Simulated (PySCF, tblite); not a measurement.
**C5H11BrN2Si: geometry, infrared bands and NMR shifts**

Aim: predict the infrared bands and NMR shifts of C5H11BrN2Si (`C/C=N\[C@@H](/C=N/C)[SiH2]Br`).

Computed with tblite 0.8.0 and PySCF 2.14.0, with density-fitted response routines of our own, on a single molecule in the gas phase. Atoms are numbered from 0 throughout.

## 1. The starting structure

20 atoms, charge 0, multiplicity 1; geometry from: force field or distance geometry start.

Bonds of the start (Å): C0–C1 1.50, C1–N2 1.29, N2–C3 1.40, C3–C4 1.48, C4–N5 1.28, N5–C6 1.43, C3–Si7 1.89, Si7–Br8 2.25, C0–H9 1.09, C0–H10 1.14, C0–H11 1.12, C1–H12 1.09, C3–H13 1.13, C4–H14 1.08, C6–H15 1.10, C6–H16 1.13, C6–H17 1.12, Si7–H18 1.45, Si7–H19 1.48.

## 2. Relaxing the molecule with GFN2-xTB

The job: settings as JSON, then the geometry in Å.

```
{"job": {"kind": "relax", "xc": "GFN2-xTB", "basis": "xTB"}, "charge": 0, "multiplicity": 1}
C     -2.318900    -1.203000    -0.246300
C     -2.407100     0.238800    -0.652200
N     -1.465500     1.079000    -0.389000
C     -0.314000     0.663000     0.285900
C      0.507100    -0.350000    -0.422500
N      1.754900    -0.406000    -0.157900
C      2.686600    -1.310900    -0.767000
Si     0.779500     2.202000     0.403300
Br    -0.577900     3.970100     0.087700
H     -1.568100    -1.427300     0.509600
H     -3.332000    -1.474100     0.189500
H     -2.220200    -1.792900    -1.192400
H     -3.288500     0.616200    -1.167700
H     -0.500600     0.305400     1.344500
H      0.106000    -1.022100    -1.171400
H      2.527100    -2.364200    -0.504400
H      3.709400    -0.976800    -0.432000
H      2.641200    -1.123200    -1.868600
H      1.537000     2.255500     1.634000
H      1.738800     2.131400    -0.715200
```

Command:

```bash
> OMP_NUM_THREADS=1 python probes_run.py task.json out
```

This one command runs all jobs of the session in turn.

Log:

```text
step      E/eV     max force
  0    -760.61578    3.054
  1    -760.80127    3.084
  2    -760.91671    0.785
  3    -760.96334    0.462
  4    -761.00707    0.491
  5    -761.02350    0.505
  6    -761.04417    0.351
  7    -761.06294    0.352
  8    -761.07539    0.317
  9    -761.08963    0.274
 10    -761.09836    0.226
 11    -761.10476    0.153
 12    -761.10991    0.172
 13    -761.11573    0.197
 14    -761.12194    0.226
 15    -761.12804    0.193
 16    -761.13333    0.149
 17    -761.13723    0.151
 18    -761.13962    0.142
 19    -761.14113    0.103
 20    -761.14221    0.072
 21    -761.14305    0.076
 22    -761.14372    0.083
 23    -761.14432    0.078
 24    -761.14500    0.068
 25    -761.14583    0.073
 26    -761.14681    0.076
 27    -761.14793    0.085
 28    -761.14930    0.095
 29    -761.15109    0.104
 30    -761.15359    0.128
 31    -761.15679    0.148
 32    -761.16020    0.163
 33    -761.16349    0.166
 34    -761.16672    0.159
 35    -761.17009    0.169
 36    -761.17418    0.169
 37    -761.17899    0.165
 38    -761.18417    0.165
 39    -761.18938    0.177
 40    -761.19460    0.150
 41    -761.18963    0.465
 42    -761.20176    0.143
 43    -761.20443    0.125
 44    -761.21109    0.166
 45    -761.21359    0.168
 46    -761.21897    0.118
 47    -761.22256    0.105
 48    -761.22471    0.124
 49    -761.22686    0.149
 50    -761.22995    0.171
 51    -761.23273    0.131
 52    -761.23523    0.134
 53    -761.23829    0.129
 54    -761.24264    0.121
 55    -761.24606    0.112
 56    -761.24831    0.107
 57    -761.25034    0.127
 58    -761.25255    0.140
 59    -761.25537    0.143
 60    -761.25711    0.246
 61    -761.26160    0.136
 62    -761.26448    0.112
 63    -761.26846    0.133
 64    -761.27096    0.147
 65    -761.27471    0.136
 66    -761.27776    0.126
 67    -761.28008    0.118
 68    -761.28238    0.138
 69    -761.28489    0.168
 70    -761.28814    0.144
 71    -761.29141    0.115
 72    -761.29354    0.103
 73    -761.29499    0.077
 74    -761.29604    0.071
 75    -761.29660    0.063
 76    -761.29707    0.049
 77    -761.29772    0.053
 78    -761.29856    0.065
 79    -761.29950    0.076
 80    -761.30054    0.078
 81    -761.30167    0.100
 82    -761.30288    0.071
 83    -761.30384    0.077
 84    -761.30459    0.063
 85    -761.30517    0.061
 86    -761.30580    0.055
 87    -761.30659    0.071
 88    -761.30763    0.076
 89    -761.30885    0.070
 90    -761.31010    0.101
 91    -761.31108    0.059
 92    -761.31186    0.059
 93    -761.31238    0.047
 94    -761.31288    0.043
 95    -761.31333    0.045
 96    -761.31383    0.056
 97    -761.31443    0.053
 98    -761.31511    0.050
 99    -761.31568    0.057
100    -761.31611    0.049
101    -761.31652    0.045
102    -761.31707    0.053
103    -761.31778    0.078
104    -761.31855    0.102
105    -761.31925    0.078
106    -761.31994    0.058
107    -761.32067    0.070
108    -761.32155    0.080
109    -761.32261    0.101
110    -761.32424    0.130
111    -761.32764    0.136
112    -761.33203    0.218
113    -761.33768    0.372
114    -761.34033    0.332
115    -761.34627    0.285
116    -761.35078    0.265
117    -761.35506    0.208
118    -761.36101    0.311
119    -761.36733    0.367
120    -761.37276    0.258
121    -761.37409    0.627
122    -761.38184    0.208
123    -761.38599    0.167
124    -761.39135    0.231
125    -761.39314    0.110
126    -761.39400    0.080
127    -761.39463    0.081
128    -761.39511    0.077
129    -761.39588    0.095
130    -761.39695    0.092
131    -761.39835    0.106
132    -761.39999    0.108
133    -761.40185    0.104
134    -761.40365    0.097
135    -761.40506    0.079
136    -761.40618    0.081
137    -761.40750    0.098
138    -761.40925    0.146
139    -761.41131    0.244
140    -761.41411    0.203
141    -761.41782    0.108
142    -761.41985    0.172
143    -761.42259    0.120
144    -761.42655    0.141
145    -761.43013    0.161
146    -761.43387    0.184
147    -761.43735    0.206
148    -761.44118    0.173
149    -761.44370    0.165
150    -761.44565    0.088
151    -761.44781    0.091
152    -761.45023    0.094
153    -761.45207    0.099
154    -761.45398    0.077
155    -761.45490    0.085
156    -761.45571    0.073
157    -761.45678    0.067
158    -761.45839    0.080
159    -761.45976    0.080
160    -761.46070    0.078
161    -761.46152    0.075
162    -761.46236    0.072
163    -761.46299    0.063
164    -761.46347    0.047
165    -761.46377    0.041
166    -761.46406    0.039
167    -761.46433    0.043
168    -761.46461    0.034
169    -761.46481    0.031
170    -761.46497    0.033
171    -761.46515    0.032
172    -761.46540    0.038
173    -761.46577    0.049
174    -761.46625    0.060
175    -761.46684    0.061
176    -761.46758    0.085
177    -761.46853    0.095
178    -761.46960    0.088
179    -761.47064    0.108
180    -761.47158    0.101
181    -761.47229    0.068
182    -761.47282    0.042
183    -761.47327    0.045
184    -761.47363    0.048
185    -761.47395    0.045
186    -761.47433    0.038
187    -761.47481    0.047
188    -761.47537    0.049
189    -761.47588    0.041
190    -761.47627    0.038
191    -761.47652    0.052
192    -761.47683    0.054
193    -761.47709    0.041
194    -761.47736    0.030
195    -761.47754    0.038
196    -761.47789    0.052
197    -761.47823    0.049
198    -761.47858    0.044
199    -761.47888    0.040
200    -761.47919    0.035
201    -761.47950    0.039
202    -761.47982    0.041
203    -761.48019    0.039
204    -761.48064    0.034
205    -761.48096    0.032
206    -761.48128    0.032
207    -761.48146    0.023
208    -761.48157    0.022
209    -761.48164    0.018
210    -761.48169    0.013
211    -761.48174    0.012
212    -761.48178    0.014
213    -761.48181    0.013
214    -761.48183    0.011
215    -761.48185    0.009
```

The steps of the relaxation: (not every step is listed)

| step | energy from step 0 (eV) | largest force (eV/Å) |
| --- | --- | --- |
| 0 | 0.0000 | 3.0544 |
| 1 | -0.1855 | 3.0841 |
| 2 | -0.3009 | 0.7848 |
| 3 | -0.3476 | 0.4624 |
| 4 | -0.3913 | 0.4914 |
| 5 | -0.4077 | 0.5052 |
| 6 | -0.4284 | 0.3507 |
| 7 | -0.4472 | 0.3523 |
| 8 | -0.4596 | 0.3174 |
| 28 | -0.5335 | 0.0952 |
| 48 | -0.6089 | 0.1237 |
| 68 | -0.6666 | 0.1380 |
| 88 | -0.6919 | 0.0761 |
| 108 | -0.7058 | 0.0801 |
| 128 | -0.7793 | 0.0767 |
| 148 | -0.8254 | 0.1728 |
| 168 | -0.8488 | 0.0338 |
| 188 | -0.8596 | 0.0491 |
| 208 | -0.8658 | 0.0217 |
| 210 | -0.8659 | 0.0130 |
| 211 | -0.8660 | 0.0119 |
| 212 | -0.8660 | 0.0140 |
| 213 | -0.8660 | 0.0129 |
| 214 | -0.8660 | 0.0115 |
| 215 | -0.8661 | 0.0093 |

Close pairs (by a distance rule), those that changed most:

| bond | before (Å) | after (Å) | change (Å) |
| --- | --- | --- | --- |
| C0–H10 | 1.136 | 1.090 | -0.045 |
| C6–H16 | 1.127 | 1.091 | -0.036 |
| C3–Si7 | 1.892 | 1.923 | +0.032 |
| C0–H11 | 1.119 | 1.088 | -0.032 |
| C3–H13 | 1.133 | 1.102 | -0.031 |
| C1–N2 | 1.289 | 1.259 | -0.030 |
| Si7–H19 | 1.475 | 1.448 | -0.027 |
| N2–C3 | 1.398 | 1.425 | +0.027 |

The next job starts from the end point, and lists it.

## 3. Harmonic vibrations with GFN2-xTB

The job: settings as JSON, then the geometry in Å.

```
{"job": {"kind": "ir", "xc": "GFN2-xTB", "basis": "xTB"}, "charge": 0, "multiplicity": 1}
C     -3.214807    -0.148205     0.129792
C     -2.366741     0.009944    -1.090596
N     -1.115624    -0.037059    -1.227733
C     -0.202166    -0.217658    -0.149607
C      1.025262    -0.908587    -0.605562
N      2.073325    -0.244049    -0.401601
C      3.381336    -0.707183    -0.739902
Si     0.627359     1.431278     0.391019
Br    -1.086607     2.693851     1.101500
H     -2.710212    -0.712010     0.912398
H     -3.454973     0.838292     0.526988
H     -4.145165    -0.647729    -0.130336
H     -2.908393     0.213501    -2.010105
H     -0.628485    -0.763282     0.707884
H      0.995993    -1.892384    -1.078414
H      3.986495    -0.730600     0.167696
H      3.834374     0.012082    -1.423340
H      3.371758    -1.699554    -1.203126
H      1.402461     1.311844     1.613605
H      1.129660     2.208185    -0.722688
```

Log:

```text
mode    cm-1     km/mol
  1      53.2      2.17
  2      56.0      2.70
  3      68.0     20.27
  4      91.1      4.75
  5     103.1      6.73
  6     131.3      3.81
  7     146.4      1.36
  8     184.3      7.53
  9     234.1      8.00
 10     249.9     12.45
 11     337.5      8.69
 12     366.2     12.08
 13     397.8     66.64
 14     452.2     48.09
 15     488.5     73.86
 16     551.0     14.11
 17     618.4      5.75
 18     695.6    200.62
 19     729.7     46.63
 20     749.8     14.44
 21     803.3    437.26
 22     822.5      2.59
 23     869.8      2.91
 24     967.5      6.71
 25    1004.7     16.59
 26    1016.1      4.81
 27    1037.5     10.38
 28    1069.4     57.67
 29    1080.9      1.27
 30    1107.8     22.58
 31    1151.1     33.49
 32    1166.0     19.98
 33    1241.7      2.90
 34    1300.5     36.86
 35    1335.9     10.16
 36    1384.1     40.12
 37    1389.7      0.13
 38    1452.1      5.79
 39    1462.3     16.46
 40    1467.5     11.55
 41    1473.8      8.98
 42    1727.0     44.42
 43    1750.5     81.04
 44    2344.3    236.29
 45    2389.4    222.49
 46    2803.0     55.88
 47    2923.6     69.73
 48    2935.9     94.64
 49    2988.2     12.87
 50    3000.4     21.44
 51    3004.6     14.69
 52    3007.2      7.83
 53    3026.2     32.10
 54    3034.9     31.15
```

The strongest bands and the atoms that carry them (share of the mass-weighted mode):

| cm⁻¹ | km/mol | atoms |
| --- | --- | --- |
| 488 | 73.9 | H18 29 %, Si7 20 %, H19 17 %, N2 17 % |
| 696 | 200.6 | H19 44 %, H18 40 % |
| 803 | 437.3 | H18 63 %, H19 31 % |
| 1750 | 81.0 | C4 44 %, N5 41 % |
| 2344 | 236.3 | H18 97 % |
| 2389 | 222.5 | H19 97 % |
| 2924 | 69.7 | H14 89 % |
| 2936 | 94.6 | H17 89 % |

## 4. NMR shieldings: PBE0/pcSseg-1

The job, as its differences from that of step 3:

```diff
@@ -1,2 +1,2 @@
-{"job": {"kind": "ir", "xc": "GFN2-xTB", "basis": "xTB"}, "charge": 0, "multiplicity": 1}
+{"job": {"kind": "nmr", "xc": "PBE0", "basis": "pcSseg-1"}, "charge": 0, "multiplicity": 1}
 C     -3.214807    -0.148205     0.129792
```

Method: GIAO PBE0/pcSseg-1 NMR shielding, non-relativistic, gas phase.

Log:

```text
coarse grid: 77080 points
cycle   1  E = -3169.1527264838  dE = -8.287e-02  |g| = 7.649e-01  |ddm| = 4.146e+00
cycle   2  E = -3169.1480849736  dE =  4.642e-03  |g| = 5.397e-01  |ddm| = 9.247e-01
cycle   3  E = -3169.1838727326  dE = -3.579e-02  |g| = 2.855e-01  |ddm| = 6.422e-01
cycle   4  E = -3169.2003828584  dE = -1.651e-02  |g| = 5.983e-02  |ddm| = 2.330e-01
cycle   5  E = -3169.2011328014  dE = -7.499e-04  |g| = 1.309e-02  |ddm| = 5.750e-02
cycle   6  E = -3169.2011726847  dE = -3.988e-05  |g| = 3.115e-03  |ddm| = 1.372e-02
cycle   7  E = -3169.2011740807  dE = -1.396e-06  |g| = 1.856e-03  |ddm| = 3.937e-03
final grid: 162120 points
cycle   8  E = -3169.2012193486  dE =  2.406e-06  |g| = 3.824e-03  |ddm| = 4.870e-03
cycle   9  E = -3169.2012084361  dE =  1.091e-05  |g| = 7.986e-03  |ddm| = 8.826e-03
cycle  10  E = -3169.2012226189  dE = -1.418e-05  |g| = 2.281e-04  |ddm| = 5.943e-03
cycle  11  E = -3169.2012226311  dE = -1.215e-08  |g| = 2.930e-05  |ddm| = 2.103e-04
cycle  12  E = -3169.2012226312  dE = -1.537e-10  |g| = 1.211e-05  |ddm| = 3.237e-05
converged SCF energy = -3169.2012226312

GIAO shielding tensors (ppm)
atom      isotropic    diamagn.    paramagn.     s11        s22        s33       span
  0 C      167.671     252.814     -85.143    139.964    177.970    185.079     45.115
  1 C       19.375     251.435    -232.059    -84.466     16.120    126.471    210.937
  2 N      -95.410     330.911    -426.322   -428.355   -119.318    261.442    689.798
  3 C      122.817     253.883    -131.066     98.952    121.419    148.080     49.128
  4 C        8.109     256.628    -248.519    -82.389      0.363    106.352    188.741
  5 N      -83.776     335.995    -419.771   -354.526   -117.295    220.492    575.018
  6 C      141.198     242.947    -101.749    119.768    122.651    181.174     61.406
  7 Si     405.882     877.371    -471.488    365.373    392.231    460.043     94.670
  8 Br    2677.969    3127.672    -449.703   2523.193   2664.506   2846.209    323.016
  9 H       29.322      32.715      -3.393     25.637     30.201     32.129      6.492
 10 H       29.487      30.086      -0.599     23.312     30.246     34.903     11.591
 11 H       30.079      27.800       2.278     26.487     27.315     36.434      9.947
 12 H       23.740      29.873      -6.133     20.486     24.660     26.075      5.589
 13 H       26.965      34.375      -7.410     24.581     27.960     28.355      3.773
 14 H       23.693      32.814      -9.121     22.908     23.989     24.181      1.273
 15 H       28.010      27.326       0.684     24.472     26.886     32.673      8.201
 16 H       27.901      27.174       0.728     24.438     26.863     32.403      7.966
 17 H       28.432      27.153       1.278     25.481     26.864     32.951      7.470
 18 H       26.039      29.797      -3.758     20.163     26.305     31.648     11.485
 19 H       26.490      29.611      -3.121     20.884     26.292     32.294     11.410
```

Run time: 78 s. Hardware: 1 thread of Arm Neoverse V1, shared host; peak memory 1.2 GiB.

The references, computed at this level on geometries of the same kind, shield at (ppm): ¹H TMS 31.72, ¹³C TMS 186.9, ²⁹Si TMS 349.2, ¹⁵N NH3 267.7, ⁷⁹Br HBr 2622. Their shielding less the atom's gives the shift. The references are single molecules in the gas phase, so shifts against H2O, NH3, PH3, H3PO4 or CFCl3 are not on the usual liquid scales and can be off by tens of ppm. Atoms listed in one row are averaged.

| atoms | environment | σ (ppm) | δ (ppm) | δ scaled to CDCl3 |
| --- | --- | --- | --- | --- |
| C4 | C=N carbon | 8.1 | 178.8 | 172.6 |
| C1 | C=N carbon | 19.4 | 167.5 | 161.6 |
| C3 | sp3 CH bonded to N and Si | 122.8 | 64.1 | 60.7 |
| C6 | methyl carbon bonded to N | 141.2 | 45.7 | 42.7 |
| C0 | methyl carbon | 167.7 | 19.3 | 16.9 |
| H14 | hydrogen on a C=N carbon | 23.69 | 8.02 | 7.67 |
| H12 | hydrogen on a C=N carbon | 23.74 | 7.98 | 7.63 |
| H18 | hydrogen on a silicon bonded to C, Br | 26.04 | 5.68 | – |
| H19 | hydrogen on a silicon bonded to C, Br | 26.49 | 5.23 | – |
| H13 | hydrogen on an sp3 CH bonded to N and Si | 26.97 | 4.75 | 4.59 |
| H15, H16, H17 | hydrogen on a methyl carbon bonded to N | 28.11 | 3.60 | 3.50 |
| H9, H10, H11 | hydrogen on a methyl carbon | 29.63 | 2.09 | 2.07 |
| N2 | imine nitrogen | -95.4 | 363.1 | – |
| N5 | imine nitrogen | -83.8 | 351.5 | – |
| Si7 | silicon bonded to C, Br, 2 H | 405.9 | -56.7 | – |
| Br8 | bromine bonded to Si | 2678 | -56 | – |

The scaled column applies a straight-line fit of computed shieldings to shifts measured in CDCl3, with any fitted terms for Cl, Br or S neighbours (root-mean-square error 0.16 ppm for H, 1.9 ppm for C).

Charges from the same density, by scheme (e):

| atoms | Mulliken | IAO | Hirshfeld | ESP fit |
| --- | --- | --- | --- | --- |
| C0 | -0.28 | -0.46 | -0.12 | -0.56 |
| C1 | 0.02 | 0.04 | 0.05 | 0.47 |
| N2 | -0.40 | -0.29 | -0.16 | -0.65 |
| C3 | -0.35 | -0.30 | -0.08 | 0.23 |
| C4 | 0.26 | 0.06 | 0.06 | -0.02 |
| N5 | -0.57 | -0.24 | -0.07 | -0.05 |
| C6 | -0.08 | -0.31 | -0.06 | -0.29 |
| Si7 | 0.82 | 0.74 | 0.28 | 0.04 |
| Br8 | -0.45 | -0.35 | -0.17 | -0.22 |

Mayer bond orders: C0–C1 1.03, C1–N2 1.96, N2–C3 0.95, C3–C4 0.98, C4–N5 1.79, N5–C6 0.99, C3–Si7 0.81, Si7–Br8 0.81.

Orbitals, density, ELF and potential are computed afterwards from the orbital file.

Frontier orbitals at PBE0/pcSseg-1, with the share of their density that lies nearest to each atom:

| orbital | energy (eV) | lies on |
| --- | --- | --- |
| HOMO | -7.05 | N2 59 %; H12, H13 about 7 % each; C0, C1, C3 about 6 % each |
| LUMO | -0.77 | C4 36 %; N5 31 %; H14 9 % |

ELF in a plane through or near 11 of the atoms.

Ten even steps from ' ' (0.00) to '@' (1.00):
```
                                                        
                            ..::--::..                  
                            ++**##**++::                
                          ..**%%######==::              
                    ::--....****++==++**--              
                  ..++##==::##**++--**##==              
                    --++--++--######%%==                
                ..::::..++##::--::==::  --@@@@==        
        ..----  ==@@%%----##@@++      ++@@@@@@**        
        --####==##::**==--##--++..  ..++%%@@##..        
        --**::::@@::****##**++**::..==**..**++--        
        ..==++++++++##--==%%++**--::++%%++@@@@@@++      
        ==@@@@@@--..##%%##--....::------==@@@@@@**      
        ##@@@@@@::::@@@@@@--    ..::..    **@@%%        
        ..##@@++  ::@@@@@@--                            
                    ::++::                              
                                                        
                                                        
                                                        
                                                        
```
The map spans 13.3 Å across and 10.9 Å up, centred on the molecule. Atoms in the plane (x, y in Å): C0 (3.2, -0.4), C3 (0.2, -0.2), C4 (-1.1, -0.8), N5 (-2.1, 0.0), C6 (-3.5, -0.4), Si7 (-0.4, 1.6), Br8 (1.5, 2.9), H10 (3.6, 0.7), H11 (4.1, -1.0), H14 (-1.2, -1.9), H17 (-3.6, -1.5).

On the surface of density 0.002 e/bohr³ the electrostatic potential runs from -1.49 V near N2 to 1.16 V near H14.

## 5. Outcome

| quantity | value |
| --- | --- |
| strongest single infrared mode (GFN2-xTB) | 803 cm⁻¹, 437 km/mol |
| zero-point energy (GFN2-xTB) | 94.7 kcal/mol |
| ¹³C shifts against TMS (PBE0/pcSseg-1) | 178.8, 167.5, 64.1, 45.7, 19.3 ppm |
| ¹H shifts against TMS (PBE0/pcSseg-1, means over atoms taken as alike) | 8.02, 7.98, 5.68, 5.23, 4.75, 3.60, 2.09 ppm |
| ¹⁵N shifts against NH3 (PBE0/pcSseg-1) | 363.1, 351.5 ppm |
| ²⁹Si shifts against TMS (PBE0/pcSseg-1) | -56.7 ppm |
| ⁷⁹Br shifts against HBr (PBE0/pcSseg-1) | -56 ppm |
| surface potential, least and greatest | -1.49 V and 1.16 V |

Over 215 steps the energy fell by 0.866 eV; of the close pairs, C0–H10 changed most, 1.136 to 1.090 Å. No mode is imaginary among the 54: a minimum at this level. The strongest single mode, at 803 cm⁻¹, moves mainly H18. Unscaled tight-binding wavenumbers are off by several per cent, some by more. Its intensities can rank the bands wrongly. At PBE0/pcSseg-1: The widest tensor belongs to N2: span 690 ppm, with a paramagnetic part of -426 ppm. At PBE0/pcSseg-1, counted by nearest atom on the grid, the HOMO lies on N2 59 %; H12, H13 about 7 % each, the LUMO on C4 36 %; N5 31 %. Spin-orbit coupling is left out, which matters for shieldings and couplings at and beside the heavy atoms.
